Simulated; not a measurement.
**C2H5BrOSi: vertical energies of changing the electron count from a Python script**

The task is vertical energies of changing the electron count, for C2H5BrOSi.

Computed with the Python package of the program. Level of theory: r2SCAN+D4/6-31G*.

### Step 1. The structure

Bond lengths: C1–C2 1.370 Å, C2–O3 1.348 Å, O3–Si4 1.680 Å, Si4–Br5 2.231 Å, C1–H6 1.026 Å, C1–H7 1.080 Å, C2–H8 1.063 Å, Si4–H9 1.548 Å, Si4–H10 1.427 Å. Angles: C1–C2–O3 120.3°, C1–C2–H8 125.9°, O3–C2–H8 113.8°, C2–C1–H6 121.7°, C2–C1–H7 116.8°, H6–C1–H7 121.2°, C2–O3–Si4 125.9°, O3–Si4–Br5 108.4°, O3–Si4–H9 104.9°, O3–Si4–H10 112.7°, Br5–Si4–H9 108.6°, Br5–Si4–H10 112.8°, H9–Si4–H10 109.0°.

c2h5brosi.xyz, read by the script:

```xyz
10

C    -0.66310   -1.63080    1.25220
C    -0.56160   -0.58680    0.37150
O     0.58860    0.10950    0.27220
Si    0.88670    1.37080   -0.79640
Br    0.97980    0.53550   -2.86280
H     0.09620   -1.86410    1.90100
H    -1.61930   -2.13020    1.30700
H    -1.31670   -0.26450   -0.30320
H    -0.35640    2.28750   -0.68860
H     2.04890    2.12200   -0.44980
```

### Step 2. The script

File c2h5brosi.py:

```python
import dft as az

BASIS = "6-31G*"
XC = "r2scan"
VDW = "d4"


def total_energy(molecule, charge=0, unpaired=0):
    calc = molecule.calculation().basis(gaussian=BASIS).functional(XC, dispersion=VDW)
    if charge:
        calc = calc.charge(charge)
    if unpaired:
        calc = calc.spin("collinear", total=unpaired)
    report = calc.run(threads=1).report
    if report["published_state_doubts"]:
        print("  doubts:", report["published_state_doubts"])
    return report["free_energy_ev"]

c2h5brosi = az.Crystal.molecule_from_extxyz("c2h5brosi.xyz")

parent = total_energy(c2h5brosi, 0, 0)
cation = total_energy(c2h5brosi, 1, 1)
print(f"E(N)   = {parent:.5f} eV")
print(f"E(N-1) = {cation:.5f} eV  (1 unpaired)")
print(f"vertical ionisation energy {cation - parent:.3f} eV")
```

### Step 3. The run

Started as:

```
> python c2h5brosi.py
```

What it wrote:

```text
E(N)   = -82115.12105 eV
E(N-1) = -82106.31215 eV  (1 unpaired)
vertical ionisation energy 8.809 eV
```

It took 49 s on 1 thread of Arm Neoverse V2, shared host; peak memory 0.38 GiB.

### Step 4. The engine's runs

From the records of these 2 runs:

```
run                system  unpaired or total moment  energy (eV)  <S²>  SCF cycles  CPU time (s)
  1             C2H5BrOSi                   not set  -82115.1210  0.00          18           6.6
  2  C2H5BrOSi, charge +1                         1  -82106.3121  0.76          56            42
```

Totals carry meaning only in balanced differences at one level of theory.

### Step 5. Outcome

| quantity | value |
| --- | --- |
| vertical ionisation energy | 8.809 eV |
| runs compared | 2 |

In words: The ionisation energy is a difference of two total energies at the neutral geometry. At this unrelaxed geometry removing an electron costs 8.81 eV. The geometry is a force-field or estimated start, not a minimum of this method, and the basis set is short of its limit. All parts are taken at fixed geometry, without zero-point energy. At an unrelaxed start these energies can be a whole eV from those at the minimum, and a small affinity can change sign.
